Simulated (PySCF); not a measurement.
# From one method to the next for GaSe⁻, part 3 of 3

PySCF 2.14.0; each run moves one setting of the base script, with the edits that it forces. Earlier steps stand in the parts before.

### 6 ROHF

Variant 4 changes SCF type: UHF → ROHF.

Input file input.py:

```python
from pyscf import gto, scf

mol = gto.M(
    atom='Ga 0 0 0; Se 0 0 2.42',
    basis='sbkjc',
    ecp={'Ga': 'sbkjc', 'Se': 'sbkjc'},
    charge=-1,
    spin=0,
    verbose=4,
)
mf = scf.ROHF(mol)
mf.kernel()
mf.mulliken_pop()
mf.dip_moment()
print('orbital energies (hartree):', mf.mo_energy[..., max(0, mol.nelec[1]-3):mol.nelec[0]+3].round(4))
```

On the command line:

```console
$ OMP_NUM_THREADS=1 python input.py
```

Log:

```text
[... 36 set-up lines left out, the same as in an earlier log ...]
init E= -256.852687396792

WARN: HOMO 0.307587227271176 >= LUMO 0.307587227271177

cycle= 1 E= -227.722957132685  delta_E= 29.1  |g|= 15.3  |ddm|= 15.2
  HOMO = -1.88910189051737  LUMO = -1.82548288567657  gap/eV = 1.73116
cycle= 2 E= -223.621918196182  delta_E=  4.1  |g|=   14  |ddm|= 17.1
  HOMO = -0.0925573072956336  LUMO = 0.109004097163946  gap/eV = 5.48477
cycle= 3 E= -265.247161752468  delta_E= -41.6  |g|= 2.35  |ddm|= 8.56
  HOMO = 0.0447097648908903  LUMO = 0.22293422556248  gap/eV = 4.84973
cycle= 4 E= -262.156666834163  delta_E= 3.09  |g|= 2.58  |ddm|= 3.87
  HOMO = -0.0571351478761368  LUMO = 0.160526083073681  gap/eV = 5.92286
cycle= 5 E= -266.242625866933  delta_E= -4.09  |g|= 0.939  |ddm|= 3.31
  HOMO = -0.117452731334265  LUMO = 0.222583122147462  gap/eV = 9.25285
cycle= 6 E= -266.378269654346  delta_E= -0.136  |g|= 0.12  |ddm|= 0.836
  HOMO = -0.0874770711720087  LUMO = 0.230179602111497  gap/eV = 8.64388
cycle= 7 E= -266.382020001851  delta_E= -0.00375  |g|= 0.0211  |ddm|= 0.179
  HOMO = -0.0944880467586408  LUMO = 0.227530862974916  gap/eV = 8.76258
cycle= 8 E= -266.382331122739  delta_E= -0.000311  |g|= 0.00604  |ddm|= 0.0382
  HOMO = -0.0932114544204353  LUMO = 0.227918185687013  gap/eV = 8.73838
cycle= 9 E= -266.382361585774  delta_E= -3.05e-05  |g|= 0.0022  |ddm|= 0.0153
  HOMO = -0.0928171459360313  LUMO = 0.227678082039078  gap/eV = 8.72112
cycle= 10 E= -266.382367161657  delta_E= -5.58e-06  |g|= 0.00079  |ddm|= 0.00567
  HOMO = -0.0928192356119218  LUMO = 0.22772318529589  gap/eV = 8.72240
cycle= 11 E= -266.382368506763  delta_E= -1.35e-06  |g|= 0.000134  |ddm|= 0.00462
  HOMO = -0.0927760388939474  LUMO = 0.22774878693222  gap/eV = 8.72192
cycle= 12 E= -266.382368530173  delta_E= -2.34e-08  |g|= 1.56e-05  |ddm|= 0.000619
  HOMO = -0.0927752771589555  LUMO = 0.227747500095063  gap/eV = 8.72187
cycle= 13 E= -266.38236853042  delta_E= -2.47e-10  |g|= 3.05e-06  |ddm|= 4.3e-05
  HOMO = -0.0927751950251843  LUMO = 0.227747471332232  gap/eV = 8.72187
Extra cycle  E= -266.382368530432  delta_E= -1.18e-11  |g|= 1.61e-06  |ddm|= 5.96e-06
converged SCF energy = -266.382368530432
 ** Mulliken pop  **
pop of  0 Ga 3s           1.51002
pop of  0 Ga 4s           0.91894
pop of  0 Ga 5s           1.01165
pop of  0 Ga 6s           0.44865
pop of  0 Ga 3px          1.66548
pop of  0 Ga 3py          1.66548
pop of  0 Ga 3pz          1.67835
pop of  0 Ga 4px          0.11828
pop of  0 Ga 4py          0.11828
pop of  0 Ga 4pz          0.34099
pop of  0 Ga 5px          0.06973
pop of  0 Ga 5py          0.06973
pop of  0 Ga 5pz          0.43778
pop of  0 Ga 6px          0.33462
pop of  0 Ga 6py          0.33462
pop of  0 Ga 6pz          0.33444
pop of  0 Ga 3dxy         1.39909
pop of  0 Ga 3dyz         1.40184
pop of  0 Ga 3dz^2        1.40169
pop of  0 Ga 3dxz         1.40184
pop of  0 Ga 3dx2-y2      1.39909
pop of  0 Ga 4dxy         0.49171
pop of  0 Ga 4dyz         0.48893
pop of  0 Ga 4dz^2        0.48759
pop of  0 Ga 4dxz         0.48893
pop of  0 Ga 4dx2-y2      0.49171
pop of  0 Ga 5dxy         0.10919
pop of  0 Ga 5dyz         0.11556
pop of  0 Ga 5dz^2        0.12612
pop of  0 Ga 5dxz         0.11556
pop of  0 Ga 5dx2-y2      0.10919
pop of  1 Se 4s           1.71127
pop of  1 Se 5s           0.19067
pop of  1 Se 4px          1.16760
pop of  1 Se 4py          1.16760
pop of  1 Se 4pz          1.11303
pop of  1 Se 5px          0.63796
pop of  1 Se 5py          0.63796
pop of  1 Se 5pz          0.28883
 ** Mulliken atomic charges  **
charge of    0Ga =     -0.08509
charge of    1Se =     -0.91491

WARN: System has nonzero charge -1; the dipole moment is origin-dependent.
Location of origin: [0. 0. 0.]

Dipole moment(X, Y, Z, Debye):  0.00000,  0.00000, -9.66623
orbital energies (hartree): [-0.0979 -0.0979 -0.0928  0.2277  0.2277  0.3109]
```

It took 1 s on 1 thread of Intel Xeon Platinum 8259CL at 2.50GHz, shared host.

This run: E(SCF) = -266.382369 Eh (no change), 13 cycles.

### 7 CASCI (ROHF)

Variant 5 changes step after the SCF: analyze → casci; SCF type: UHF → ROHF; active space: none → 2 electrons in 2 orbitals.

Input file input.py:

```python
from pyscf import gto, scf, mcscf

mol = gto.M(
    atom='Ga 0 0 0; Se 0 0 2.42',
    basis='sbkjc',
    ecp={'Ga': 'sbkjc', 'Se': 'sbkjc'},
    charge=-1,
    spin=0,
    verbose=4,
)
mf = scf.ROHF(mol)
mf.kernel()
mc = mcscf.CASCI(mf, 2, 2)
mc.kernel()
mc.analyze()
mf.dip_moment()
print('orbital energies (hartree):', mf.mo_energy[..., max(0, mol.nelec[1]-3):mol.nelec[0]+3].round(4))
```

On the command line:

```console
$ OMP_NUM_THREADS=1 python input.py
```

Log:

```text
[... 36 set-up lines left out, the same as in an earlier log ...]
init E= -256.852687396792

WARN: HOMO 0.307587227271176 >= LUMO 0.307587227271177

cycle= 1 E= -227.722957132685  delta_E= 29.1  |g|= 15.3  |ddm|= 15.2
  HOMO = -1.88910189051737  LUMO = -1.82548288567657  gap/eV = 1.73116
cycle= 2 E= -223.621918196182  delta_E=  4.1  |g|=   14  |ddm|= 17.1
  HOMO = -0.0925573072956336  LUMO = 0.109004097163946  gap/eV = 5.48477
cycle= 3 E= -265.247161752468  delta_E= -41.6  |g|= 2.35  |ddm|= 8.56
  HOMO = 0.0447097648908903  LUMO = 0.22293422556248  gap/eV = 4.84973
cycle= 4 E= -262.156666834163  delta_E= 3.09  |g|= 2.58  |ddm|= 3.87
  HOMO = -0.0571351478761368  LUMO = 0.160526083073681  gap/eV = 5.92286
cycle= 5 E= -266.242625866933  delta_E= -4.09  |g|= 0.939  |ddm|= 3.31
  HOMO = -0.117452731334265  LUMO = 0.222583122147462  gap/eV = 9.25285
cycle= 6 E= -266.378269654346  delta_E= -0.136  |g|= 0.12  |ddm|= 0.836
  HOMO = -0.0874770711720087  LUMO = 0.230179602111497  gap/eV = 8.64388
cycle= 7 E= -266.382020001851  delta_E= -0.00375  |g|= 0.0211  |ddm|= 0.179
  HOMO = -0.0944880467586408  LUMO = 0.227530862974916  gap/eV = 8.76258
cycle= 8 E= -266.382331122739  delta_E= -0.000311  |g|= 0.00604  |ddm|= 0.0382
  HOMO = -0.0932114544204353  LUMO = 0.227918185687013  gap/eV = 8.73838
cycle= 9 E= -266.382361585774  delta_E= -3.05e-05  |g|= 0.0022  |ddm|= 0.0153
  HOMO = -0.0928171459360313  LUMO = 0.227678082039078  gap/eV = 8.72112
cycle= 10 E= -266.382367161657  delta_E= -5.58e-06  |g|= 0.00079  |ddm|= 0.00567
  HOMO = -0.0928192356119218  LUMO = 0.22772318529589  gap/eV = 8.72240
cycle= 11 E= -266.382368506763  delta_E= -1.35e-06  |g|= 0.000134  |ddm|= 0.00462
  HOMO = -0.0927760388939474  LUMO = 0.22774878693222  gap/eV = 8.72192
cycle= 12 E= -266.382368530173  delta_E= -2.34e-08  |g|= 1.56e-05  |ddm|= 0.000619
  HOMO = -0.0927752771589555  LUMO = 0.227747500095063  gap/eV = 8.72187
cycle= 13 E= -266.38236853042  delta_E= -2.47e-10  |g|= 3.05e-06  |ddm|= 4.3e-05
  HOMO = -0.0927751950251843  LUMO = 0.227747471332232  gap/eV = 8.72187
Extra cycle  E= -266.382368530432  delta_E= -1.18e-11  |g|= 1.61e-06  |ddm|= 5.96e-06
converged SCF energy = -266.382368530432

******** <class 'pyscf.mcscf.casci.CASCI'> ********
CAS (1e+1e, 2o), ncore = 13, nvir = 24
natorb = False
canonicalization = True
sorting_mo_energy = False
******** <class 'pyscf.fci.direct_spin1.FCISolver'> ********
max. cycles = 200
conv_tol = 1e-08
davidson only = False
linear dependence = 1e-12
level shift = 0.001
max iter space = 12
nroots = 1
pspace_size = 400
spin = None
Density matrix diagonal elements [1.99389155 0.00610845]
CASCI converged
CASCI E = -266.383323926063  E(CI) = -0.473544380207443  S^2 = 0.0000000
Natural occ [1.99389155 0.00610845]
Natural orbital (expansion on meta-Lowdin AOs) in CAS space
               #1        #2
0 Ga 3s         -0.02295  -0.00000
0 Ga 4s          0.38553   0.00000
0 Ga 5s          0.07048   0.00000
0 Ga 6s         -0.00005  -0.00000
0 Ga 3px         0.00000  -0.03159
0 Ga 3py        -0.00000  -0.03823
0 Ga 3pz         0.04690  -0.00000
0 Ga 4px        -0.00000   0.57112
0 Ga 4py         0.00000   0.69122
0 Ga 4pz        -0.53275   0.00000
0 Ga 5px        -0.00000   0.06635
0 Ga 5py         0.00000   0.08030
0 Ga 5pz        -0.17459   0.00000
0 Ga 6px        -0.00000   0.02977
0 Ga 6py         0.00000   0.03603
0 Ga 6pz        -0.06731   0.00000
0 Ga 3dxy        0.00000  -0.00000
0 Ga 3dyz       -0.00000   0.01225
0 Ga 3dz^2       0.03877   0.00000
0 Ga 3dxz        0.00000   0.01012
0 Ga 3dx2-y2    -0.00000  -0.00000
0 Ga 4dxy        0.00000  -0.00000
0 Ga 4dyz        0.00000   0.00207
0 Ga 4dz^2       0.00563  -0.00000
0 Ga 4dxz       -0.00000   0.00171
0 Ga 4dx2-y2    -0.00000  -0.00000
0 Ga 5dxy       -0.00000   0.00000
0 Ga 5dyz        0.00000  -0.01425
0 Ga 5dz^2      -0.01344  -0.00000
0 Ga 5dxz        0.00000  -0.01177
0 Ga 5dx2-y2     0.00000   0.00000
1 Se 4s          0.10849  -0.00000
1 Se 5s          0.07476   0.00000
1 Se 4px        -0.00000  -0.22239
1 Se 4py         0.00000  -0.26916
1 Se 4pz         0.69596   0.00000
1 Se 5px        -0.00000  -0.15345
1 Se 5py         0.00000  -0.18572
1 Se 5pz         0.14628   0.00000
<mo_coeff-mcscf|mo_coeff-hf>  1      1        1.00000000
<mo_coeff-mcscf|mo_coeff-hf>  2      2        1.00000000
<mo_coeff-mcscf|mo_coeff-hf>  3      3        1.00000000
<mo_coeff-mcscf|mo_coeff-hf>  4      4        1.00000000
<mo_coeff-mcscf|mo_coeff-hf>  5      6        0.99999531
<mo_coeff-mcscf|mo_coeff-hf>  6      5        1.00000000
<mo_coeff-mcscf|mo_coeff-hf>  7      7        1.00000000
<mo_coeff-mcscf|mo_coeff-hf>  8      8        1.00000000
<mo_coeff-mcscf|mo_coeff-hf>  9      9        0.99999531
<mo_coeff-mcscf|mo_coeff-hf>  10     10       0.99999995
<mo_coeff-mcscf|mo_coeff-hf>  11     11       0.99999995
<mo_coeff-mcscf|mo_coeff-hf>  12     13       1.00000000
<mo_coeff-mcscf|mo_coeff-hf>  13     12       1.00000000
<mo_coeff-mcscf|mo_coeff-hf>  14     14       1.00000000
<mo_coeff-mcscf|mo_coeff-hf>  15     15       1.00000000
<mo_coeff-mcscf|mo_coeff-hf>  16     16       0.99999998
<mo_coeff-mcscf|mo_coeff-hf>  17     17       0.99999987
<mo_coeff-mcscf|mo_coeff-hf>  18     18       0.99999827
<mo_coeff-mcscf|mo_coeff-hf>  19     19       0.99998951
<mo_coeff-mcscf|mo_coeff-hf>  20     20       0.99998772
<mo_coeff-mcscf|mo_coeff-hf>  21     21       0.99999877
<mo_coeff-mcscf|mo_coeff-hf>  22     22       0.99998950
<mo_coeff-mcscf|mo_coeff-hf>  23     23       0.99998772
<mo_coeff-mcscf|mo_coeff-hf>  24     24       0.99999931
<mo_coeff-mcscf|mo_coeff-hf>  25     26       0.99999997
<mo_coeff-mcscf|mo_coeff-hf>  26     25       1.00000000
<mo_coeff-mcscf|mo_coeff-hf>  27     27       1.00000000
<mo_coeff-mcscf|mo_coeff-hf>  28     28       1.00000000
<mo_coeff-mcscf|mo_coeff-hf>  29     29       0.99999997
<mo_coeff-mcscf|mo_coeff-hf>  30     30       1.00000000
<mo_coeff-mcscf|mo_coeff-hf>  31     31       1.00000000
<mo_coeff-mcscf|mo_coeff-hf>  32     32       0.99999999
<mo_coeff-mcscf|mo_coeff-hf>  33     33       0.99999999
<mo_coeff-mcscf|mo_coeff-hf>  34     35       0.99999996
<mo_coeff-mcscf|mo_coeff-hf>  35     34       0.99999999
<mo_coeff-mcscf|mo_coeff-hf>  36     36       1.00000000
<mo_coeff-mcscf|mo_coeff-hf>  37     37       1.00000000
<mo_coeff-mcscf|mo_coeff-hf>  38     38       0.99999997
<mo_coeff-mcscf|mo_coeff-hf>  39     39       1.00000000
** Largest CI components **
  [alpha occ-orbitals] [beta occ-orbitals]            CI coefficient
  [0]                  [0]                             0.998471719453
 ** Mulliken pop on meta-lowdin orthogonal AOs  **
 ** Mulliken pop  **
pop of  0 Ga 3s           1.97303
pop of  0 Ga 4s           1.74691
pop of  0 Ga 5s           0.11616
pop of  0 Ga 6s           0.02651
pop of  0 Ga 3px          1.94991
pop of  0 Ga 3py          1.94991
pop of  0 Ga 3pz          1.95491
pop of  0 Ga 4px          0.32978
pop of  0 Ga 4py          0.33070
pop of  0 Ga 4pz          0.79912
pop of  0 Ga 5px          0.00773
pop of  0 Ga 5py          0.00774
pop of  0 Ga 5pz          0.06877
pop of  0 Ga 6px          0.04391
pop of  0 Ga 6py          0.04391
pop of  0 Ga 6pz          0.05154
pop of  0 Ga 3dxy         1.72230
pop of  0 Ga 3dyz         1.72413
pop of  0 Ga 3dz^2        1.72357
pop of  0 Ga 3dxz         1.72413
pop of  0 Ga 3dx2-y2      1.72230
pop of  0 Ga 4dxy         0.17925
pop of  0 Ga 4dyz         0.17814
pop of  0 Ga 4dz^2        0.17699
pop of  0 Ga 4dxz         0.17814
pop of  0 Ga 4dx2-y2      0.17925
pop of  0 Ga 5dxy         0.09845
pop of  0 Ga 5dyz         0.10068
pop of  0 Ga 5dz^2        0.09533
pop of  0 Ga 5dxz         0.10068
pop of  0 Ga 5dx2-y2      0.09845
pop of  1 Se 4s           1.75974
pop of  1 Se 5s           0.02931
pop of  1 Se 4px          1.54719
pop of  1 Se 4py          1.54733
pop of  1 Se 4pz          1.42082
pop of  1 Se 5px          0.12103
pop of  1 Se 5py          0.12109
pop of  1 Se 5pz          0.05118
 ** Mulliken atomic charges  **
charge of    0Ga =     -0.40232
charge of    1Se =     -0.59768
Mulliken spin population analysis on meta-Lowdin AOs:
 ** Mulliken pop on meta-lowdin orthogonal AOs  **
 ** Mulliken pop  **
pop of  0 Ga 3s           0.00000
pop of  0 Ga 4s           0.00000
pop of  0 Ga 5s          -0.00000
pop of  0 Ga 6s          -0.00000
pop of  0 Ga 3px          0.00000
pop of  0 Ga 3py          0.00000
pop of  0 Ga 3pz          0.00000
pop of  0 Ga 4px          0.00000
pop of  0 Ga 4py         -0.00000
pop of  0 Ga 4pz          0.00000
pop of  0 Ga 5px         -0.00000
pop of  0 Ga 5py          0.00000
pop of  0 Ga 5pz          0.00000
pop of  0 Ga 6px          0.00000
pop of  0 Ga 6py         -0.00000
pop of  0 Ga 6pz         -0.00000
pop of  0 Ga 3dxy         0.00000
pop of  0 Ga 3dyz         0.00000
pop of  0 Ga 3dz^2        0.00000
pop of  0 Ga 3dxz         0.00000
pop of  0 Ga 3dx2-y2      0.00000
pop of  0 Ga 4dxy        -0.00000
pop of  0 Ga 4dyz         0.00000
pop of  0 Ga 4dz^2       -0.00000
pop of  0 Ga 4dxz        -0.00000
pop of  0 Ga 4dx2-y2      0.00000
pop of  0 Ga 5dxy         0.00000
pop of  0 Ga 5dyz         0.00000
pop of  0 Ga 5dz^2        0.00000
pop of  0 Ga 5dxz        -0.00000
pop of  0 Ga 5dx2-y2      0.00000
pop of  1 Se 4s           0.00000
pop of  1 Se 5s          -0.00000
pop of  1 Se 4px         -0.00000
pop of  1 Se 4py         -0.00000
pop of  1 Se 4pz         -0.00000
pop of  1 Se 5px          0.00000
pop of  1 Se 5py         -0.00000
pop of  1 Se 5pz          0.00000
 ** Mulliken atomic charges  **
charge of    0Ga =     21.00000
charge of    1Se =      6.00000
spop of 0 Ga 3s         0.00000
spop of 0 Ga 4s         0.00000
spop of 0 Ga 5s        -0.00000
spop of 0 Ga 6s        -0.00000
spop of 0 Ga 3px        0.00000
spop of 0 Ga 3py        0.00000
spop of 0 Ga 3pz        0.00000
spop of 0 Ga 4px        0.00000
spop of 0 Ga 4py       -0.00000
spop of 0 Ga 4pz        0.00000
spop of 0 Ga 5px       -0.00000
spop of 0 Ga 5py        0.00000
spop of 0 Ga 5pz        0.00000
spop of 0 Ga 6px        0.00000
spop of 0 Ga 6py       -0.00000
spop of 0 Ga 6pz       -0.00000
spop of 0 Ga 3dxy       0.00000
spop of 0 Ga 3dyz       0.00000
spop of 0 Ga 3dz^2      0.00000
spop of 0 Ga 3dxz       0.00000
spop of 0 Ga 3dx2-y2    0.00000
spop of 0 Ga 4dxy      -0.00000
spop of 0 Ga 4dyz       0.00000
spop of 0 Ga 4dz^2     -0.00000
spop of 0 Ga 4dxz      -0.00000
spop of 0 Ga 4dx2-y2    0.00000
spop of 0 Ga 5dxy       0.00000
spop of 0 Ga 5dyz       0.00000
spop of 0 Ga 5dz^2      0.00000
spop of 0 Ga 5dxz      -0.00000
spop of 0 Ga 5dx2-y2    0.00000
spop of 1 Se 4s         0.00000
spop of 1 Se 5s        -0.00000
spop of 1 Se 4px       -0.00000
spop of 1 Se 4py       -0.00000
spop of 1 Se 4pz       -0.00000
spop of 1 Se 5px        0.00000
spop of 1 Se 5py       -0.00000
spop of 1 Se 5pz        0.00000
Mulliken atomic spins:
spin of  0Ga =      0.00000
spin of  1Se =      0.00000

WARN: System has nonzero charge -1; the dipole moment is origin-dependent.
Location of origin: [0. 0. 0.]

Dipole moment(X, Y, Z, Debye):  0.00000,  0.00000, -9.66623
orbital energies (hartree): [-0.0979 -0.0979 -0.0928  0.2277  0.2277  0.3109]
```

Wall time 1.5 s (1 thread of Intel Xeon Platinum 8259CL at 2.50GHz, shared host).

Result: E(SCF) = -266.382369 Eh (no change), 13 cycles, E(CAS) − E(SCF) = -0.00096 Eh.

Natural occupations of the active orbitals: 1.99, 0.01. All lie within 0.1 of a whole number.

### 8 Side by side

What follows sums up all 3 parts.

```csv
run,E(SCF) (hartree),from base (eV),cycles,gap (eV),after the SCF
base,-266.382369,0,13,8.72,n/a
CASSCF (ROHF),-266.382369,0.0000,13,n/a,CASSCF correlation -1.301 eV
frequency run,-266.382369,0.0000,13,8.72,highest mode 248 cm⁻¹
SCF alone,-266.382369,0.0000,13,8.72,n/a
ROHF,-266.382369,0.0000,13,n/a,n/a
CASCI (ROHF),-266.382369,0.0000,13,n/a,CASCI correlation -0.026 eV
```

Wall time on 1 thread of Intel Xeon Platinum 8259CL at 2.50GHz, shared host, start-up included: base 1.1 s; CASSCF (ROHF) 5.2 s; frequency run 13 s; SCF alone 1 s; ROHF 1 s; CASCI (ROHF) 1.5 s.

**Reading.** No change of the SCF energy comes from ROHF. The dearest run is “frequency run”, at 13 s against 1.1 s.
